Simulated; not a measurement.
# Ge2CN4: the cell at several levels of theory, part 2 of 2

The system is Ge2CN4, beta-nitride host, a generated structure that needn't be the ground state.

Plane waves.

## (3) Relaxing with r2SCAN

Start: the result of step 2.

The input, input.yaml:

```yaml
crystal:
  lattice:
    - [7.7668060364, 0.0, -0.053199509]
    - [0.0, 2.9559868503, 0.0]
    - [-3.9294751444, 0.0, 6.3285619162]
  atoms:
    - { symbol: Ge, position: [0.5834651891, 0.5, 0.8309065814] }
    - { symbol: Ge, position: [0.8552325713, 0.0, 0.2708729274] }
    - { symbol: Ge, position: [0.7906591869, 0.0, 0.6240337562] }
    - { symbol: C, position: [0.2165429972, 0.5, 0.4172880862] }
    - { symbol: C, position: [0.1827936786, 0.5, 0.7385511785] }
    - { symbol: Ge, position: [0.3741225015, 0.0, 0.1485638727] }
    - { symbol: "N", position: [0.3008873404, 0.5, 0.6416544282] }
    - { symbol: "N", position: [0.654789215, 0.0, 0.3361324399] }
    - { symbol: "N", position: [0.7597176754, 0.5, 0.7410331413] }
    - { symbol: "N", position: [0.6386257634, 0.0, 0.9868366304] }
    - { symbol: "N", position: [0.0450400636, 0.0, 0.646978811] }
    - { symbol: "N", position: [1.0055656128, 0.5, 0.2822866966] }
    - { symbol: "N", position: [0.3124075005, 0.0, 0.3718262021] }
    - { symbol: "N", position: [0.2801507042, 0.5, -0.036964752] }
kpoints:
  mp_grid: { grid: [4, 8, 4] }
hamiltonian:
  xc: r2scan
scf:
  occupations: { method: fermi_dirac, width: 0.02 }
relax:
  f_tol: 0.005
  cell: {}
```

Output:

```text
Engine: dft, x86_64-unknown-linux-gnu
Pseudopotentials: kind: paw
Pseudopotential: Ge, paw, valence charge 14, recommended cutoff 500 eV (meta_gga), Ge.paw
Pseudopotential: C, paw, valence charge 4, recommended cutoff 500 eV (meta_gga), C.paw
Pseudopotential: N, paw, valence charge 5, recommended cutoff 500 eV (meta_gga), N.paw
Functional definition: r2SCAN
  parameter k0 = 0.174
  parameter k1 = 0.065
  parameter a1 = 4.9479
  exchange = r2scan_x(k0 = k0, k1 = k1, a1 = a1)
  correlation = r2scan_c
Crystal: 14 atoms, lattice volume = 144.677 Å³
Basis set: ecut = 500 eV, 3693 PW (Γ), exchange–correlation on 240×96×240 points (64 copies of the dense FFT grid, shifted against one another)
Bands: 66, of which v1, the nominal top of the filled ones, is band 52 counted from 1 (51 counted from 0)
Symmetry: 2 space group operations
Space group: Pm (ITA 6), of the structure as read, at distance tolerance 5.2e-5 Å
k-points: 50 of 128 (time reversal used)
Non-local potential: Ge, projectors of the file, l = 0: 2, l = 1: 2, l = 2: 3, l = 3: 1
Non-local potential: C, projectors of the file, l = 0: 2, l = 1: 2, l = 2: 1
Non-local potential: N, projectors of the file, l = 0: 2, l = 1: 2, l = 2: 1
PAW form: soft (Blöchl's): semilocal exchange-correlation on the pseudo side does not see the compensation charge
PAW frozen core: Ge, regenerated for the run's functional (the file was generated under x = pbe(κ = 0.804, μ = 0.2195149727645171), c = pbe(β = 0.06672455060314922))
PAW frozen core: C, regenerated for the run's functional (the file was generated under x = pbe(κ = 0.804, μ = 0.2195149727645171), c = pbe(β = 0.06672455060314922))
PAW frozen core: N, regenerated for the run's functional (the file was generated under x = pbe(κ = 0.804, μ = 0.2195149727645171), c = pbe(β = 0.06672455060314922))
PAW one-centre angular grid: Ge, 590 points (default); XC on 160 Gauss nodes
PAW one-centre angular grid: C, 302 points (default); XC on 239 of its mesh's 2573 points in the sphere
PAW one-centre angular grid: N, 302 points (default); XC on 160 Gauss nodes
Initial density: superposition of atomic densities (neutral atoms: chi_scale 0, normalization atom), corrected by the library's trained network
Initial wavefunctions: pseudopotential atomic-orbital guess
Functional: x = r2scan, c = r2scan; τ floored in thin density (d = 2e-4 eV/Å³)
SCF iter   1: F=—  HF=-20788.092827 eV  |F-HF|=—  |Δ(HF+E_count)|=         —  Δρ=1.38e-2  dr2=2.35e-1  dr2_τ=1.17e0  ethr=1.77e-3  ⟨swp⟩=6.0  Hψ=12810  notcnv=0  defer=83
preconditioner: auto → Resta (q_TF=auto, 2.582 Å⁻¹)  ε∞=3.3  [insulator: Δε(μ)=1.517 eV  Ē_g=20.970 eV  σ=0.020 eV  W_gap=1.00  n_scr=38 (ndim 8)  ℏωp=31.5 eV  f_vac=0.048  D(μ)=0.00/eV (n_scr^D=0)  ε∞_Penn≈3.3]
SCF iter   2: F=—  HF=-20788.282466 eV  |F-HF|=—  |Δ(HF+E_count)|=   1.90e-1  Δρ=6.35e-3  dr2=3.52e-2  dr2_τ=3.37e-3  ethr=2.26e-4  ⟨swp⟩=3.0  Hψ=6823  notcnv=0  defer=275
SCF iter   3: F=—  HF=-20788.279317 eV  |F-HF|=—  |Δ(HF+E_count)|=   3.15e-3  Δρ=2.61e-3  dr2=4.64e-3  dr2_τ=3.60e-4  ethr=3.39e-5  ⟨swp⟩=2.2  Hψ=4637  notcnv=0  defer=25
automatic band count: iteration 3 solves 61 bands in place of 66: the levels show a gap, and the empty bands left out lie too high to hold charge; the band table lists the bands solved (type scf.n_extra_bands for more)
SCF iter   4: F=—  HF=-20788.279432 eV  |F-HF|=—  |Δ(HF+E_count)|=   1.15e-4  Δρ=7.12e-4  dr2=6.62e-4  dr2_τ=1.45e-4  ethr=4.47e-6  ⟨swp⟩=2.6  Hψ=5775  notcnv=0  defer=25
SCF iter   5: F=—  HF=-20788.279310 eV  |F-HF|=—  |Δ(HF+E_count)|=   1.22e-4  Δρ=1.98e-4  dr2=4.02e-5  dr2_τ=4.73e-6  ethr=6.36e-7  ⟨swp⟩=2.0  Hψ=4416  notcnv=0  defer=25
SCF iter   6: F=—  HF=-20788.279441 eV  |F-HF|=—  |Δ(HF+E_count)|=   1.30e-4  Δρ=9.74e-5  dr2=1.20e-5  dr2_τ=1.92e-6  ethr=3.87e-8  ⟨swp⟩=2.0  Hψ=5397  notcnv=0  defer=25
SCF iter   7: F=—  HF=-20788.279442 eV  |F-HF|=—  |Δ(HF+E_count)|=   1.37e-6  Δρ=2.12e-5  dr2=4.63e-7  dr2_τ=4.73e-8  ethr=1.15e-8  ⟨swp⟩=2.0  Hψ=5265  notcnv=0  defer=25
SCF iter   8: F=-20788.279442 eV  HF=-20788.279442 eV  |F-HF|=3.15e-9  |Δ(HF+E_count)|=   3.45e-7  Δρ=7.52e-6  dr2=7.26e-8  dr2_τ=8.68e-9  ethr=9.62e-11  ⟨swp⟩=5.0  Hψ=10712  notcnv=0
SCF 1 converged in 8 iterations: F = -20788.279442 eV  dr2 = 7.26e-8
relax step   1: F+E_penalty+E_count = -20788.27944234 eV  Δ(F+E_penalty+E_count) = +0.000e0 eV  max|allowed force component| = 3.423e-1 eV/Å  Δτ_max = 0.0000 Å  P = -6.406 GPa  Ω = 144.677 Å³  (8 SCF iters, dr2 threshold 1.00e-7 eV, accepted)
[... from here on, the SCF cycles and remarks between the steps are left out ...]
relax step   2: F+E_penalty+E_count = -20788.35747539 eV  Δ(F+E_penalty+E_count) = -7.803e-2 eV  max|allowed force component| = 2.388e-1 eV/Å  Δτ_max = 0.0078 Å  P = -2.464 GPa  Ω = 142.032 Å³  energy of the carried Pulay correction = +1.354e-3 eV  (6 SCF iters, dr2 threshold 1.40e-6 eV, accepted)
relax step   3: F+E_penalty+E_count = -20788.37632969 eV  Δ(F+E_penalty+E_count) = -1.885e-2 eV  max|allowed force component| = 1.335e-1 eV/Å  Δτ_max = 0.0161 Å  P = +0.182 GPa  Ω = 140.523 Å³  energy of the carried Pulay correction = +2.137e-3 eV  (6 SCF iters, dr2 threshold 1.40e-6 eV, accepted)
relax step   4: F+E_penalty+E_count = -20788.37546000 eV  Δ(F+E_penalty+E_count) = +8.697e-4 eV  max|allowed force component| = 3.802e-1 eV/Å  Δτ_max = 0.0368 Å  P = +0.197 GPa  Ω = 141.003 Å³  energy of the carried Pulay correction = +1.887e-3 eV  (7 SCF iters, dr2 threshold 1.11e-6 eV, rejected (line search))
relax step   5: F+E_penalty+E_count = -20788.38033867 eV  Δ(F+E_penalty+E_count) = -4.009e-3 eV  max|allowed force component| = 8.086e-2 eV/Å  Δτ_max = 0.0180 Å  P = +0.155 GPa  Ω = 140.711 Å³  energy of the carried Pulay correction = +2.039e-3 eV  (10 SCF iters, accepted)
relax step   6: F+E_penalty+E_count = -20788.38089988 eV  Δ(F+E_penalty+E_count) = -5.612e-4 eV  max|allowed force component| = 5.598e-2 eV/Å  Δτ_max = 0.0120 Å  P = +0.012 GPa  Ω = 140.866 Å³  energy of the carried Pulay correction = +1.958e-3 eV  (6 SCF iters, dr2 threshold 4.09e-7 eV, accepted)
relax step   7: F+E_penalty+E_count = -20788.38138058 eV  Δ(F+E_penalty+E_count) = -4.807e-4 eV  max|allowed force component| = 5.575e-3 eV/Å  Δτ_max = 0.0053 Å  P = -0.003 GPa  Ω = 140.898 Å³  energy of the carried Pulay correction = +1.942e-3 eV  (6 SCF iters, dr2 threshold 1.96e-7 eV, accepted)
relax step   8: F+E_penalty+E_count = -20788.38138882 eV  Δ(F+E_penalty+E_count) = -8.248e-6 eV  max|allowed force component| = 5.709e-3 eV/Å  Δτ_max = 0.0008 Å  P = +0.003 GPa  Ω = 140.893 Å³  energy of the carried Pulay correction = +1.945e-3 eV  (6 SCF iters, dr2 threshold 1.94e-9 eV, accepted)
relax step   9: F+E_penalty+E_count = -20788.38138700 eV  Δ(F+E_penalty+E_count) = +1.826e-6 eV  max|allowed force component| = 3.760e-3 eV/Å  Δτ_max = 0.0003 Å  P = +0.000 GPa  Ω = 140.897 Å³  energy of the carried Pulay correction = +1.942e-3 eV  (5 SCF iters, dr2 threshold 2.04e-9 eV, accepted)
relax step  10: F+E_penalty+E_count = -20788.37946574 eV  Δ(F+E_penalty+E_count) = +1.921e-3 eV  max|allowed force component| = 3.774e-3 eV/Å  Δτ_max = 0.0000 Å  P = -0.000 GPa  Ω = 140.897 Å³  stress off target by 7.33e-3 GPa  SCF on the basis re-selected at this cell (its energy is not comparable with the rows above)  (5 SCF iters)
basis re-selected at this cell: Δ(F+E_penalty+E_count) = +1.921e-3 eV, ΔP = -0.001 GPa vs the last step (what re-selecting the basis moved, of the pressure what is left beyond the Pulay correction that the steps carried, after the strain that the cell walked since its last selection, with what the two solves' SCF thresholds leave and, on support functions, any second-order correction that the steps lacked; it is no measure of the basis error at this ecutwfc). The dense FFT grid was sized anew with the basis: this SCF ran on 60×24×54 points, the steps before it on 60×24×60, so part of this shift can come from that change (see relax.cell in the input reference). This SCF's stress stands 7.33e-3 GPa from its target on what of the cell is left free (relax.cell.stress_tol is 5.00e-2 GPa) and its largest allowed force component is 3.77e-3 eV/Å (relax.f_tol is 5.00e-3 eV/Å): within both
SCF converged after 5 iterations
Free energy (F): -20788.379466 eV
Harris-Foulkes:  -20788.379466 eV  (|F-HF|=2.18e-11)
Internal energy: -20788.379466 eV  (E = F + TS)
E sigma→0 (E₀):  -20788.379466 eV
Fermi energy:    10.328444 eV
--- Per-component energies (eV) ---
  E_band       = -527.781648
  E_kinetic    = 1678.328758
  E_local      = -11639.275144  (includes V_loc(G=0)·N_el)
  E_nonlocal   = 2115.484760
  E_hartree    = 4917.343199
  E_xc         = -843.975117
  E_vxc        = -1074.134229  (∫ρ·V_xc dr)
  E_paw        = -9388.154781  (= ΣΔE_a)
  E_vpaw       = -1504.277499  (= ΣTr[D̂ρ^β])
  E_aug_tail   = 0.000247  (compensation charges beyond the density's cutoff)
  E_vtau       = 61.404549  (kinetic-family band-sum trace: ∫τ·v_τ [+ j·A + Jᵃ·Aᵃ] dr)
  E_ewald      = -7623.502261
  E_core_change = -4.629127  (= ΣΔE_core)
  E_smearing   = -0.000000  (= −TS)
  E_closure    = 0.000000  (closes the sum)
  Σ components = -20788.379466   (vs F -20788.379466, Δ=0.00e0)
--- Forces (eV/Å), atoms counted from 1 ---
  atom   1  Ge     0.00141284     0.00000000     0.00112951
  atom   2  Ge     0.00214058     0.00000000     0.00105602
  atom   3  Ge    -0.00045577     0.00000000     0.00173316
  atom   4  C      0.00150021    -0.00000000    -0.00153313
  atom   5  C     -0.00114383    -0.00000000    -0.00057132
  atom   6  Ge    -0.00091781     0.00000000     0.00117042
  atom   7  N     -0.00323207    -0.00000000    -0.00287949
  atom   8  N     -0.00050800     0.00000000    -0.00377725
  atom   9  N      0.00072859     0.00000000    -0.00074402
  atom  10  N     -0.00094035    -0.00000000     0.00065569
  atom  11  N      0.00150031     0.00000000     0.00057758
  atom  12  N     -0.00026948    -0.00000000     0.00017356
  atom  13  N     -0.00032802    -0.00000000     0.00133593
  atom  14  N      0.00052709     0.00000000     0.00163266
  max |Σ_I F_I| component: 4.07e-5 eV/Å
--- Stress (GPa, compression-positive) ---
        0.002876       0.000000       0.002016
        0.000000      -0.007326       0.000000
        0.002015       0.000000       0.003308
  P = ⅓ Tr σ = -0.0004 GPa (-0.004 kbar)
--- Band table (eV; the first three rows and the last of 50) ---
  k-point 0: bands = ["-16.0604", "-15.8987", "-15.8688", "-15.8066", "-15.7586", "-15.7543", "-15.6510", "-15.5785", "-15.5507", "-15.5314", "-15.4932", "-15.4777", "-15.4479", "-15.4152", "-15.3833", "-15.3806", "-15.3751", "-15.2627", "-15.2437", "-15.2075", "-11.7675", "-9.9272", "-8.7386", "-8.2169", "-7.5347", "-7.1961", "-6.3716", "-5.2073", "-1.5297", "-0.6485", "-0.2372", "0.7437", "1.3909", "2.9889", "3.1354", "3.4139", "4.3031", "4.5207", "5.0875", "5.6136", "5.9090", "6.3011", "6.8129", "6.9983", "7.2888", "7.9256", "8.1445", "8.6143", "9.0229", "9.1871", "9.2460", "9.5188", "11.0691", "11.4308", "13.4029", "14.2094", "14.7903", "15.1033", "16.0966", "16.1634", "16.3416", "16.7364", "16.8654", "17.4994", "18.0044", "19.0146"]
[... 3 lines left out ...]
--- Relaxed structure (9 steps of the walk, 8 accepted, 1 SCFs on fresh bases) ---
  F+E_penalty+E_count = -20788.37946574 eV   max|allowed force component| = 3.774e-3 eV/Å   (the final SCF, on the basis selected at the relaxed cell)
  cell:  # Å, volume = 140.8970 Å³
    - [7.688018072027159, -1.5574922863159803e-18, -0.04618518731971494]
    - [-5.690315478146232e-19, 2.923682396858956, 3.4656157695942266e-18]
    - [-3.884150590655238, 8.176071316657034e-18, 6.291740164464949]
  atoms:
    - { symbol: Ge, position: [0.5830726417887885, 0.5, 0.8300728001783492] }
    - { symbol: Ge, position: [0.8527662933491557, 1.7497572121756228e-18, 0.2671714561670018] }
    - { symbol: Ge, position: [0.79108084983793, 6.132380383272794e-19, 0.6227473108630902] }
    - { symbol: C, position: [0.2169243393945222, 0.5, 0.4174159422108281] }
    - { symbol: C, position: [0.18329842613649566, 0.5, 0.7407131294507467] }
    - { symbol: Ge, position: [0.37537093731597565, -8.493007998919846e-19, 0.15036093216637622] }
    - { symbol: N, position: [0.3025731383700234, 0.5, 0.6430195019597476] }
    - { symbol: N, position: [0.6556015721097431, 2.2059969239048027e-20, 0.33609286406311656] }
    - { symbol: N, position: [0.7546735497232908, 0.5, 0.7348857459926661] }
    - { symbol: N, position: [0.640741712019804, 6.172297857735499e-19, 0.9855560307361763] }
    - { symbol: N, position: [0.04680220755738701, -2.0938625608831937e-18, 0.651398213241676] }
    - { symbol: N, position: [1.0042349060153624, 0.5, 0.2850915916591248] }
    - { symbol: N, position: [0.3091951352164381, 1.7045819410007525e-18, 0.3682134884705325] }
    - { symbol: N, position: [0.2836642910650843, 0.5, -0.032739007259431824] }
```

It took 37 s on 1 × NVIDIA H100 80GB HBM3 with 2 threads of AMD EPYC 7R13 (Zen 3), shared host; peak host memory 1.2 GiB.

Step by step:

```tsv
step	energy change (meV/atom)	largest force (eV/Å)	pressure (GPa)	volume (Å³/atom)
1	0.0	0.3423	-6.41	10.334
2	-5.6	0.2388	-2.46	10.145
3	-6.9	0.1335	0.18	10.037
4*	-6.9	0.3802	0.20	10.072
5	-7.2	0.0809	0.15	10.051
6	-7.2	0.0560	0.01	10.062
7	-7.3	0.0056	0.00	10.064
8	-7.3	0.0057	0.00	10.064
9	-7.3	0.0038	0.00	10.064
10	-7.1	0.0038	0.00	10.064
```

A star marks a trial step that the optimiser took back.

Step 10 solves the same cell on a plane-wave basis chosen anew, so the energy can jump there without a move.

The table lists every geometry solved, with passes on a fresh basis, whose energies don't compare exactly with the rows above.

```
                        before    after   change
                a (Å)    7.356    7.313  -0.58 %
                b (Å)    2.956    2.924  -1.09 %
                c (Å)    7.449    7.394  -0.74 %
                β (°)  116.718  116.968  +0.21 %
     volume (Å³/atom)   10.334   10.064  -2.61 %
shortest distance (Å)    1.392    1.391  -0.13 %
          space group       Pm       Pm     same
```

## (4) The cells side by side

What follows sums up all 2 parts.

```
 level  a (Å)  b (Å)  c (Å)    β (°)  volume (Å³/atom)  space group  SCF geometries
   PBE  7.356  2.956  7.449  116.718            10.334           Pm              18
r2SCAN  7.313  2.924  7.394  116.968            10.064           Pm              10
```

What this shows: From the start to the first minimum the volume moved by +4.2 %. r2SCAN gives the smallest cell and PBE the largest; they differ by 2.7 % in volume, a mean of 0.9 % in length.
